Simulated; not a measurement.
# CsPdBr3: a trial structure relaxed, part 2 of 2

Where does CsPdBr3 go from the start given, LaCoGe3 type (I4mm, No. 107)?

DFT PBE, scalar-relativistic, plane waves, PAW. Earlier steps stand in the parts before.

## (4) The relaxation

Contents of input.yaml:

```yaml
crystal:
  lattice:
    - [-2.5241940341, 2.5241940341, 6.5936383456]
    - [2.5241940341, -2.5241940341, 6.5936383456]
    - [2.5241940341, 2.5241940341, -6.5936383456]
  atoms:
    - { symbol: Cs, position: [0.3367491659, 0.3367491659, 0.0] }
    - { symbol: Pd, position: [0.0200742193, 0.0200742193, 0.0] }
    - { symbol: Br, position: [0.8202009983, 0.8202009983, 0.0] }
    - { symbol: Br, position: [0.5654378083, 0.0654378083, 0.5] }
    - { symbol: Br, position: [0.0654378083, 0.5654378083, 0.5] }
basis:
  ecutwfc: 420
kpoints:
  mp_grid: { grid: [10, 10, 10] }
hamiltonian:
  xc: pbe
scf:
  occupations: { method: gaussian, width: 0.1 }
output:
  forces: true
  stress: true
  eigenvalues: true
relax:
  adjacent_minimum: "off"
  f_tol: 0.01
  max_steps: 80
  cell: { stress_tol: 0.05 }
```

The run is started by

```
$ dft run input.yaml --threads 1 --pin off --max-ram 2560MiB --backend cpu --events-out ev --progress --plain --runs-dir out
```

The log of the run:

```text
Warning: RAYON_NUM_THREADS=1 ignored (pool sized by the plan → 1); use --threads N
basis.fft_grid_basis auto: the FFT boxes are laid along the combinations [[1, 0, 1], [0, 1, 1], [0, 0, 1]] of the cell's own vectors, 5.048, 5.048 and 7.498 Å long. The dense box has 36×36×54 points. Along the cell's own vectors, as sized, it would have 54×54×54, 2.25 times as many. Of the 8 symmetry operations that the crystal satisfies within crystal.symmetry.tolerance (time reversal apart; of a slab, those that keep its plane) the dense box along the cell's own vectors carries 8, and the one as laid loses 6 of those. basis.fft_grid_basis: typed keeps the cell's own vectors: state it where this run's energies or levels are differenced outside the engine with another run's, or held beside a run that keeps those vectors.
Engine: dft, aarch64-unknown-linux-gnu
Pseudopotentials: kind: paw
Pseudopotential: Cs, paw, valence charge 9, recommended cutoff 420 eV (normal), Cs.paw
Pseudopotential: Pd, paw, valence charge 18, recommended cutoff 420 eV (normal), Pd.paw
Pseudopotential: Br, paw, valence charge 7, recommended cutoff 420 eV (normal), Br.paw
Functional definition: PBE
  parameter kappa = 0.804
  parameter beta = 0.06672455060314922
  exchange = pbe_x(kappa = kappa, mu = beta*pi^2/3)
  correlation = pbe_c(beta = beta)
Crystal: 5 atoms, lattice volume = 168.047 Å³
Basis set: ecut = 420 eV, 3299 PW (Γ), FFT grids on a1+a3, a2+a3, a3, exchange–correlation on 72×72×108 points (8 copies of the dense FFT grid, shifted against one another)
Bands: 29, of which v1, the nominal top of the filled ones, is band 24 counted from 1 (23 counted from 0)
Symmetry: 8 space group operations
Space group: I4mm (ITA 107), of the structure as read, at distance tolerance 5.5e-5 Å
k-points: 102 of 1000 (time reversal used)
Non-local potential: Cs, projectors of the file, l = 0: 3, l = 1: 2, l = 2: 2, l = 3: 2
Non-local potential: Pd, projectors of the file, l = 0: 2, l = 1: 2, l = 2: 2, l = 3: 1
Non-local potential: Br, projectors of the file, l = 0: 2, l = 1: 2, l = 2: 2
PAW form: soft (Blöchl's): semilocal exchange-correlation on the pseudo side does not see the compensation charge
PAW one-centre angular grid: Cs, 194 points (default); XC on 64 Gauss nodes
PAW one-centre angular grid: Pd, 590 points (default); XC on 64 Gauss nodes
PAW one-centre angular grid: Br, 110 points (default); XC on 64 Gauss nodes
Initial density: superposition of atomic densities (neutral atoms: chi_scale 0, normalization atom), corrected by the library's trained network
Initial wavefunctions: pseudopotential atomic-orbital guess
Functional: x = pbe(κ = 0.804, μ = 0.2195149727645171), c = pbe(β = 0.06672455060314922)
SCF iter   1: F=—  HF=-20997.186391 eV  |F-HF|=—  |Δ(HF+E_count)|=         —  Δρ=4.05e-3  dr2=3.93e-2  ethr=1.77e-3  ⟨swp⟩=7.3  Hψ=14727  notcnv=0
preconditioner: auto → LDOS  [metal: Δε(μ)=0.003 eV  Ē_g=9.554 eV  σ=0.100 eV  W_gap=0.02  n_scr=32 (ndim 8)  ℏωp=17.7 eV  f_vac=0.049  D(μ)=6.75/eV (n_scr^D=60)  β→1.0]
SCF iter   2: F=—  HF=-20997.183930 eV  |F-HF|=—  |Δ(HF+E_count)|=   2.46e-3  Δρ=3.20e-3  dr2=1.44e-2  ethr=8.19e-5  ⟨swp⟩=2.9  Hψ=6525  notcnv=0
SCF iter   3: F=—  HF=-20997.182416 eV  |F-HF|=—  |Δ(HF+E_count)|=   1.51e-3  Δρ=2.24e-3  dr2=7.92e-3  ethr=3.00e-5  ⟨swp⟩=2.7  Hψ=5114  notcnv=0
SCF iter   4: F=—  HF=-20997.181247 eV  |F-HF|=—  |Δ(HF+E_count)|=   1.17e-3  Δρ=8.56e-4  dr2=2.01e-3  ethr=1.65e-5  ⟨swp⟩=1.0  Hψ=2918  notcnv=0
SCF iter   5: F=—  HF=-20997.180950 eV  |F-HF|=—  |Δ(HF+E_count)|=   2.97e-4  Δρ=2.70e-4  dr2=1.70e-4  ethr=4.20e-6  ⟨swp⟩=2.3  Hψ=4092  notcnv=0
SCF iter   6: F=—  HF=-20997.180952 eV  |F-HF|=—  |Δ(HF+E_count)|=   2.08e-6  Δρ=1.47e-4  dr2=8.45e-5  ethr=3.54e-7  ⟨swp⟩=2.0  Hψ=4465  notcnv=0
SCF iter   7: F=—  HF=-20997.181015 eV  |F-HF|=—  |Δ(HF+E_count)|=   6.26e-5  Δρ=9.97e-5  dr2=3.77e-5  ethr=1.76e-7  ⟨swp⟩=2.4  Hψ=4824  notcnv=0
SCF iter   8: F=—  HF=-20997.181011 eV  |F-HF|=—  |Δ(HF+E_count)|=   4.36e-6  Δρ=6.06e-5  dr2=1.32e-5  ethr=7.85e-8  ⟨swp⟩=1.0  Hψ=2918  notcnv=0
SCF iter   9: F=—  HF=-20997.181009 eV  |F-HF|=—  |Δ(HF+E_count)|=   2.14e-6  Δρ=2.31e-5  dr2=1.53e-6  ethr=2.76e-8  ⟨swp⟩=2.4  Hψ=4569  notcnv=0
SCF iter  10: F=-20997.181009 eV  HF=-20997.181009 eV  |F-HF|=1.25e-8  |Δ(HF+E_count)|=   1.67e-8  Δρ=6.07e-6  dr2=8.63e-8  ethr=2.08e-10  ⟨swp⟩=6.5  Hψ=14338  notcnv=0
SCF 1 converged in 10 iterations: F = -20997.181009 eV  dr2 = 8.63e-8
relax step   1: F+E_penalty+E_count = -20997.18100852 eV  Δ(F+E_penalty+E_count) = +0.000e0 eV  max|allowed force component| = 6.255e-2 eV/Å  Δτ_max = 0.0000 Å  P = +0.197 GPa  Ω = 168.047 Å³  (10 SCF iters, dr2 threshold 1.00e-7 eV, accepted)
Crystal: 5 atoms, lattice volume = 170.112 Å³
Basis set: ecut = 420 eV, 3331 PW (Γ), FFT grids on a1+a3, a2+a3, a3, exchange–correlation on 72×72×108 points (8 copies of the dense FFT grid, shifted against one another)
Initial density: handed on by an earlier stage of this run
Initial wavefunctions: those handed on with the density
iter 1 solved again at ethr=2.48e-5 eV; its pass at ethr=3.10e-3 eV (dr2=1.19e-2 eV) is discarded
SCF iter   1: F=—  HF=-20997.192227 eV  |F-HF|=—  |Δ(HF+E_count)|=         —  Δρ=3.21e-3  dr2=1.19e-2  ethr=2.48e-5  ⟨swp⟩=1.0  Hψ=15515  notcnv=0
preconditioner: auto → LDOS  [metal: Δε(μ)=0.008 eV  Ē_g=9.535 eV  σ=0.100 eV  W_gap=0.05  n_scr=32 (ndim 8)  ℏωp=17.6 eV  f_vac=0.060  D(μ)=6.22/eV (n_scr^D=36)  β→1.0]
SCF iter   2: F=—  HF=-20997.191440 eV  |F-HF|=—  |Δ(HF+E_count)|=   7.87e-4  Δρ=2.63e-3  dr2=5.96e-3  ethr=2.48e-5  ⟨swp⟩=2.0  Hψ=5110  notcnv=0
SCF iter   3: F=—  HF=-20997.190176 eV  |F-HF|=—  |Δ(HF+E_count)|=   1.26e-3  Δρ=8.64e-4  dr2=2.14e-3  ethr=1.24e-5  ⟨swp⟩=2.2  Hψ=5278  notcnv=0
SCF iter   4: F=—  HF=-20997.189902 eV  |F-HF|=—  |Δ(HF+E_count)|=   2.74e-4  Δρ=3.77e-4  dr2=6.13e-4  ethr=4.45e-6  ⟨swp⟩=1.0  Hψ=2958  notcnv=0
SCF iter   5: F=—  HF=-20997.189773 eV  |F-HF|=—  |Δ(HF+E_count)|=   1.29e-4  Δρ=1.91e-4  dr2=1.60e-4  ethr=1.28e-6  ⟨swp⟩=2.0  Hψ=4183  notcnv=0
SCF iter   6: F=—  HF=-20997.189818 eV  |F-HF|=—  |Δ(HF+E_count)|=   4.46e-5  Δρ=1.03e-4  dr2=3.74e-5  ethr=3.33e-7  ⟨swp⟩=2.5  Hψ=4627  notcnv=0
SCF iter   7: F=—  HF=-20997.189816 eV  |F-HF|=—  |Δ(HF+E_count)|=   2.04e-6  Δρ=7.67e-5  dr2=2.03e-5  ethr=7.80e-8  ⟨swp⟩=1.1  Hψ=2979  notcnv=0
SCF iter   8: F=—  HF=-20997.189814 eV  |F-HF|=—  |Δ(HF+E_count)|=   2.18e-6  Δρ=4.69e-5  dr2=6.36e-6  ethr=4.23e-8  ⟨swp⟩=1.2  Hψ=3069  notcnv=0
SCF iter   9: F=—  HF=-20997.189813 eV  |F-HF|=—  |Δ(HF+E_count)|=   7.38e-7  Δρ=1.71e-5  dr2=6.44e-7  ethr=1.33e-8  ⟨swp⟩=2.4  Hψ=4829  notcnv=0
SCF iter  10: F=-20997.189813 eV  HF=-20997.189813 eV  |F-HF|=1.35e-8  |Δ(HF+E_count)|=   1.34e-7  Δρ=4.65e-6  dr2=4.50e-8  ethr=5.09e-10  ⟨swp⟩=6.2  Hψ=12741  notcnv=0
SCF 2 converged in 10 iterations: F = -20997.189813 eV  dr2 = 4.50e-8
relax step   2: F+E_penalty+E_count = -20997.18981293 eV  Δ(F+E_penalty+E_count) = -8.804e-3 eV  max|allowed force component| = 7.222e-2 eV/Å  Δτ_max = 0.0339 Å  P = +0.153 GPa  Ω = 170.112 Å³  energy of the carried Pulay correction = -1.650e-4 eV  (10 SCF iters, dr2 threshold 2.45e-7 eV, accepted)
Crystal: 5 atoms, lattice volume = 171.961 Å³
Basis set: ecut = 420 eV, 3367 PW (Γ), FFT grids on a1+a3, a2+a3, a3, exchange–correlation on 72×72×108 points (8 copies of the dense FFT grid, shifted against one another)
iter 1 solved again at ethr=2.31e-5 eV; its pass at ethr=3.10e-3 eV (dr2=1.11e-2 eV) is discarded
SCF iter   1: F=—  HF=-20997.202499 eV  |F-HF|=—  |Δ(HF+E_count)|=         —  Δρ=3.26e-3  dr2=1.11e-2  ethr=2.31e-5  ⟨swp⟩=1.1  Hψ=15471  notcnv=0
preconditioner: auto → LDOS  [metal: Δε(μ)=0.001 eV  Ē_g=9.463 eV  σ=0.100 eV  W_gap=0.01  n_scr=32 (ndim 8)  ℏωp=17.5 eV  f_vac=0.072  D(μ)=5.14/eV (n_scr^D=32)  β→1.0]
SCF iter   2: F=—  HF=-20997.201665 eV  |F-HF|=—  |Δ(HF+E_count)|=   8.34e-4  Δρ=2.28e-3  dr2=5.58e-3  ethr=2.31e-5  ⟨swp⟩=2.0  Hψ=5118  notcnv=0
SCF iter   3: F=—  HF=-20997.200524 eV  |F-HF|=—  |Δ(HF+E_count)|=   1.14e-3  Δρ=8.38e-4  dr2=1.80e-3  ethr=1.16e-5  ⟨swp⟩=2.2  Hψ=5204  notcnv=0
SCF iter   4: F=—  HF=-20997.200259 eV  |F-HF|=—  |Δ(HF+E_count)|=   2.65e-4  Δρ=3.35e-4  dr2=4.47e-4  ethr=3.75e-6  ⟨swp⟩=1.0  Hψ=2958  notcnv=0
SCF iter   5: F=—  HF=-20997.200161 eV  |F-HF|=—  |Δ(HF+E_count)|=   9.76e-5  Δρ=1.62e-4  dr2=1.16e-4  ethr=9.32e-7  ⟨swp⟩=2.0  Hψ=4283  notcnv=0
SCF iter   6: F=—  HF=-20997.200196 eV  |F-HF|=—  |Δ(HF+E_count)|=   3.43e-5  Δρ=9.56e-5  dr2=3.20e-5  ethr=2.42e-7  ⟨swp⟩=2.4  Hψ=4581  notcnv=0
SCF iter   7: F=—  HF=-20997.200193 eV  |F-HF|=—  |Δ(HF+E_count)|=   2.24e-6  Δρ=7.00e-5  dr2=1.70e-5  ethr=6.68e-8  ⟨swp⟩=1.1  Hψ=2966  notcnv=0
SCF iter   8: F=—  HF=-20997.200191 eV  |F-HF|=—  |Δ(HF+E_count)|=   2.12e-6  Δρ=3.73e-5  dr2=3.87e-6  ethr=3.54e-8  ⟨swp⟩=1.9  Hψ=3800  notcnv=0
SCF iter   9: F=-20997.200191 eV  HF=-20997.200191 eV  |F-HF|=3.92e-8  |Δ(HF+E_count)|=   3.20e-7  Δρ=1.24e-5  dr2=2.77e-7  ethr=6.79e-10  ⟨swp⟩=3.8  Hψ=13118  notcnv=0
SCF 3 converged in 9 iterations: F = -20997.200191 eV  dr2 = 2.77e-7
relax step   3: F+E_penalty+E_count = -20997.20019083 eV  Δ(F+E_penalty+E_count) = -1.038e-2 eV  max|allowed force component| = 7.899e-2 eV/Å  Δτ_max = 0.0325 Å  P = +0.107 GPa  Ω = 171.961 Å³  energy of the carried Pulay correction = -3.109e-4 eV  (9 SCF iters, dr2 threshold 3.26e-7 eV, accepted)
[... from here on, the SCF cycles and remarks between the steps are left out ...]
relax step   4: F+E_penalty+E_count = -20997.20973705 eV  Δ(F+E_penalty+E_count) = -9.546e-3 eV  max|allowed force component| = 5.322e-2 eV/Å  Δτ_max = 0.0328 Å  P = +0.066 GPa  Ω = 173.598 Å³  energy of the carried Pulay correction = -4.389e-4 eV  (9 SCF iters, dr2 threshold 3.90e-7 eV, accepted)
relax step   5: F+E_penalty+E_count = -20997.21203259 eV  Δ(F+E_penalty+E_count) = -2.296e-3 eV  max|allowed force component| = 6.307e-2 eV/Å  Δτ_max = 0.0759 Å  P = -0.077 GPa  Ω = 177.463 Å³  energy of the carried Pulay correction = -7.362e-4 eV  (10 SCF iters, dr2 threshold 1.77e-7 eV, accepted)
relax step   6: F+E_penalty+E_count = -20997.21607216 eV  Δ(F+E_penalty+E_count) = -4.040e-3 eV  max|allowed force component| = 1.885e-2 eV/Å  Δτ_max = 0.0346 Å  P = +0.006 GPa  Ω = 175.751 Å³  energy of the carried Pulay correction = -6.053e-4 eV  (9 SCF iters, dr2 threshold 2.49e-7 eV, accepted)
relax step   7: F+E_penalty+E_count = -20997.21634472 eV  Δ(F+E_penalty+E_count) = -2.726e-4 eV  max|allowed force component| = 8.528e-3 eV/Å  Δτ_max = 0.0155 Å  P = +0.002 GPa  Ω = 175.844 Å³  energy of the carried Pulay correction = -6.125e-4 eV  (8 SCF iters, dr2 threshold 2.22e-8 eV, accepted)
relax step   8: F+E_penalty+E_count = -20997.21642875 eV  Δ(F+E_penalty+E_count) = -8.403e-5 eV  max|allowed force component| = 1.047e-2 eV/Å  Δτ_max = 0.0164 Å  P = +0.034 GPa  Ω = 176.122 Å³  energy of the carried Pulay correction = -6.338e-4 eV  (12 SCF iters, accepted)
relax step   9: F+E_penalty+E_count = -20997.21646168 eV  Δ(F+E_penalty+E_count) = -3.293e-5 eV  max|allowed force component| = 4.914e-3 eV/Å  Δτ_max = 0.0022 Å  P = +0.003 GPa  Ω = 176.526 Å³  energy of the carried Pulay correction = -6.647e-4 eV  (8 SCF iters, dr2 threshold 7.91e-9 eV, accepted)
relax step  10: F+E_penalty+E_count = -20997.21646165 eV  Δ(F+E_penalty+E_count) = +2.974e-8 eV  max|allowed force component| = 2.919e-3 eV/Å  Δτ_max = 0.0038 Å  P = -0.001 GPa  Ω = 176.905 Å³  energy of the carried Pulay correction = -6.937e-4 eV  (11 SCF iters, accepted)
Initial wavefunctions: pseudopotential atomic-orbital guess (no wavefunctions were taken with the density)
iter 1 solved again at ethr=1.03e-6 eV; its pass at ethr=3.10e-3 eV (dr2=4.94e-4 eV) is discarded
SCF iter   1: F=—  HF=-20997.216065 eV  |F-HF|=—  |Δ(HF+E_count)|=         —  Δρ=1.18e-4  dr2=9.56e-7  ethr=1.03e-6  ⟨swp⟩=3.6  Hψ=22988  notcnv=0
eigensolver tolerance schedule: the retry pair's looser diagonalisation over-reported the residual by 515.36 of it (diagonalisation noise at 0.21 of the residual, at the tolerance the schedule requests for it); recorded, not acted on — ethr = c·dr2/N_el stays at c = 1.0e-1
preconditioner: auto → LDOS  [metal: Δε(μ)=0.012 eV  Ē_g=9.455 eV  σ=0.100 eV  W_gap=0.06  n_scr=32 (ndim 8)  ℏωp=17.2 eV  f_vac=0.113  D(μ)=4.35/eV (n_scr^D=32)  β→1.0]
SCF iter   2: F=—  HF=-20997.217015 eV  |F-HF|=—  |Δ(HF+E_count)|=   9.51e-4  Δρ=1.52e-5  dr2=2.44e-7  ethr=1.99e-9  ⟨swp⟩=3.3  Hψ=6923  notcnv=0
SCF iter   3: F=—  HF=-20997.217015 eV  |F-HF|=—  |Δ(HF+E_count)|=   2.25e-7  Δρ=3.97e-6  dr2=2.29e-8  ethr=5.09e-10  ⟨swp⟩=2.0  Hψ=5429  notcnv=0
SCF iter   4: F=—  HF=-20997.217015 eV  |F-HF|=—  |Δ(HF+E_count)|=   1.64e-7  Δρ=1.75e-6  dr2=8.88e-9  ethr=4.76e-11  ⟨swp⟩=2.0  Hψ=5428  notcnv=0
SCF iter   5: F=—  HF=-20997.217015 eV  |F-HF|=—  |Δ(HF+E_count)|=   2.66e-9  Δρ=1.58e-6  dr2=4.78e-9  ethr=1.85e-11  ⟨swp⟩=2.0  Hψ=4604  notcnv=0
SCF iter   6: F=—  HF=-20997.217015 eV  |F-HF|=—  |Δ(HF+E_count)|=   1.12e-9  Δρ=7.28e-7  dr2=1.48e-9  ethr=9.97e-12  ⟨swp⟩=2.4  Hψ=4549  notcnv=0
SCF iter   7: F=—  HF=-20997.217015 eV  |F-HF|=—  |Δ(HF+E_count)|=  9.46e-11  Δρ=2.85e-7  dr2=3.10e-10  ethr=3.08e-12  ⟨swp⟩=2.7  Hψ=4859  notcnv=0
SCF iter   8: F=—  HF=-20997.217015 eV  |F-HF|=—  |Δ(HF+E_count)|=  5.46e-11  Δρ=1.39e-7  dr2=6.68e-11  ethr=1.00e-12  ⟨swp⟩=1.7  Hψ=3722  notcnv=0
SCF iter   9: F=-20997.217015 eV  HF=-20997.217015 eV  |F-HF|=1.82e-11  |Δ(HF+E_count)|=  3.27e-11  Δρ=7.69e-8  dr2=2.08e-11  ethr=1.00e-12  ⟨swp⟩=4.3  Hψ=10581  notcnv=0
SCF 11 converged in 9 iterations: F = -20997.217015 eV  dr2 = 2.08e-11
relax step  11: F+E_penalty+E_count = -20997.21701519 eV  Δ(F+E_penalty+E_count) = -5.535e-4 eV  max|allowed force component| = 2.873e-3 eV/Å  Δτ_max = 0.0000 Å  P = -0.006 GPa  Ω = 176.905 Å³  stress off target by 7.03e-3 GPa  SCF on the basis re-selected at this cell (its energy is not comparable with the rows above)  (9 SCF iters)
basis re-selected at this cell: Δ(F+E_penalty+E_count) = -5.535e-4 eV, ΔP = -0.005 GPa vs the last step (what re-selecting the basis moved, of the pressure what is left beyond the Pulay correction that the steps carried, after the strain that the cell walked since its last selection, with what the two solves' SCF thresholds leave and, on support functions, any second-order correction that the steps lacked; it is no measure of the basis error at this ecutwfc). This SCF's stress stands 7.03e-3 GPa from its target on what of the cell is left free (relax.cell.stress_tol is 5.00e-2 GPa) and its largest allowed force component is 2.87e-3 eV/Å (relax.f_tol is 1.00e-2 eV/Å): within both
SCF converged after 9 iterations
Free energy (F): -20997.217015 eV
Harris-Foulkes:  -20997.217015 eV  (|F-HF|=1.82e-11)
Internal energy: -20997.195276 eV  (E = F + TS)
E sigma→0 (E₀):  -20997.206146 eV
Entropy (-TS):   -0.021739 eV (-4.348 meV/atom)
Fermi energy:    3.765865 eV
--- Per-component energies (eV) ---
  E_band       = -510.557388
  E_kinetic    = 1053.391239
  E_local      = -5092.895089  (includes V_loc(G=0)·N_el)
  E_nonlocal   = 459.876649
  E_hartree    = 2050.244030
  E_xc         = -1133.777094
  E_vxc        = -645.224928  (∫ρ·V_xc dr)
  E_paw        = -15558.030107  (= ΣΔE_a)
  E_vpaw       = -386.193345  (= ΣTr[D̂ρ^β])
  E_aug_tail   = 0.000187  (compensation charges beyond the density's cutoff)
  E_ewald      = -2776.005092
  E_smearing   = -0.021739  (= −TS)
  E_closure    = 0.000000  (closes the sum)
  Σ components = -20997.217015   (vs F -20997.217015, Δ=0.00e0)
--- Forces (eV/Å), atoms counted from 1 ---
  atom   1  Cs    -0.00000000    -0.00000000     0.00052594
  atom   2  Pd    -0.00000000     0.00000000    -0.00287261
  atom   3  Br    -0.00000000     0.00000000     0.00193115
  atom   4  Br     0.00000000     0.00000000     0.00020821
  atom   5  Br    -0.00000000    -0.00000000     0.00020821
  max |Σ_I F_I| component: 9.04e-7 eV/Å
--- Stress (GPa, compression-positive) ---
       -0.005789       0.000000       0.000000
        0.000000      -0.005789      -0.000000
        0.000000       0.000000      -0.007026
  P = ⅓ Tr σ = -0.0062 GPa (-0.062 kbar)
--- Band table (eV; the first three rows and the last of 102) ---
  k-point 0: bands = ["-80.1020", "-45.8999", "-45.8999", "-45.7451", "-16.6383", "-10.7842", "-10.2261", "-10.0232", "-3.5431", "-3.4825", "-3.4825", "0.1628", "0.1628", "0.5298", "1.0492", "1.4413", "1.5509", "1.5509", "1.6757", "2.4043", "2.4043", "2.6877", "3.0203", "3.0203", "3.6233", "6.4338", "8.3466", "8.8748", "9.6989"]
  k-point 1: bands = ["-80.1020", "-45.8999", "-45.8999", "-45.7451", "-16.6367", "-10.7503", "-10.2413", "-10.0276", "-3.5397", "-3.4983", "-3.4576", "-0.0375", "0.0272", "0.5421", "1.0758", "1.4262", "1.4564", "1.5151", "1.6563", "2.4145", "2.4788", "2.6294", "2.7747", "3.3421", "3.7606", "6.8073", "8.6027", "9.0680", "9.8461"]
  k-point 2: bands = ["-80.1020", "-45.8999", "-45.8999", "-45.7451", "-16.6326", "-10.6581", "-10.2805", "-10.0359", "-3.5399", "-3.5327", "-3.4310", "-0.4539", "-0.2357", "0.5342", "0.8909", "1.0180", "1.2039", "1.6474", "2.0692", "2.5227", "2.5372", "2.6083", "2.6549", "3.8519", "3.9600", "7.6788", "9.1287", "9.6221", "10.0394"]
  k-point 101: bands = ["-80.1020", "-45.8999", "-45.8999", "-45.7451", "-16.6379", "-10.7786", "-10.2264", "-10.0371", "-3.4941", "-3.4862", "-3.4862", "0.1794", "0.1794", "0.5269", "1.0316", "1.4572", "1.5299", "1.5299", "1.6762", "2.4885", "2.4885", "2.7128", "2.9583", "2.9583", "3.3608", "6.7862", "8.3916", "8.9435", "9.8148"]
--- Relaxed structure (10 steps of the walk, 10 accepted, 1 SCFs on fresh bases) ---
  F+E_penalty+E_count = -20997.21701519 eV   max|allowed force component| = 2.873e-3 eV/Å   (the final SCF, on the basis selected at the relaxed cell)
  cell:  # Å, volume = 176.9053 Å³
    - [-2.5746018579936036, 2.5746018579936036, 6.672072465433544]
    - [2.5746018579936036, -2.5746018579936036, 6.672072465433544]
    - [2.5746018579936036, 2.5746018579936036, -6.672072465433544]
  atoms:
    - { symbol: Cs, position: [0.3446385080326335, 0.3446385080326335, 1.2729606777184873e-33] }
    - { symbol: Pd, position: [0.02508420552427779, 0.02508420552427779, -3.873838623032144e-34] }
    - { symbol: Br, position: [0.8301906799431128, 0.8301906799431128, 1.6566379466140137e-34] }
    - { symbol: Br, position: [0.553993303299988, 0.053993303299988, 0.5] }
    - { symbol: Br, position: [0.053993303299988, 0.553993303299988, 0.5] }
```

It took 7.8 min on 1 thread of Arm Neoverse V2, shared host; peak memory 0.69 GiB.

Step by step:

```csv
step,energy from step 1 (eV/cell),largest force component (eV/Å),pressure (GPa),volume (Å³)
1,0.0000,0.0625,0.20,168.05
2,-0.0088,0.0722,0.15,170.11
3,-0.0192,0.0790,0.11,171.96
4,-0.0287,0.0532,0.07,173.60
5,-0.0310,0.0631,-0.08,177.46
6,-0.0351,0.0189,0.01,175.75
7,-0.0353,0.0085,0.00,175.84
8,-0.0354,0.0105,0.03,176.12
9,-0.0355,0.0049,0.00,176.53
10,-0.0355,0.0029,0.00,176.91
11,-0.0360,0.0029,-0.01,176.91
```

Step 1 is the start. Step 11 repeats the geometry before it on a plane-wave basis chosen anew for that cell, so its energy need not be comparable with the rows above.

Lengths and angles in the start's conventional setting:

|  | before | after | change |
| --- | --- | --- | --- |
| a (Å) | 5.048 | 5.149 | +2.0 % |
| b (Å) | 5.048 | 5.149 | +2.0 % |
| c (Å) | 13.187 | 13.344 | +1.2 % |
| volume (Å³/atom) | 33.61 | 35.38 | +5.3 % |
| shortest distance (Å) | 2.594 | 2.601 | +0.3 % |
| space group (0.01 Å) | I4mm | I4mm | same |

The run keeps the 8 symmetry operations of the start, so it could not have lowered the symmetry.

## (5) Results

What follows sums up all 2 parts. Changes of volume or cell count from the first structure of part 1.

Formation energies count from the elements, computed with the same settings in runs not shown here.

```
                          quantity                                                                       value
               cell (conventional)  a = 5.149 Å, b = 5.149 Å, c = 13.344 Å, α = 90.00°, β = 90.00°, γ = 90.00°
                       space group                                                              I4mm (No. 107)
                            volume                                                               35.38 Å³/atom
                   gap on the mesh                                                                none (metal)
formation energy from the elements                                                              -0.809 eV/atom
```

**Reading.** The space group stayed I4mm, and from the first guess the volume went from 29.15 to 35.38 Å³/atom. With -0.81 eV/atom it lies under the elements, which doesn't yet make it stable against other compounds of them.
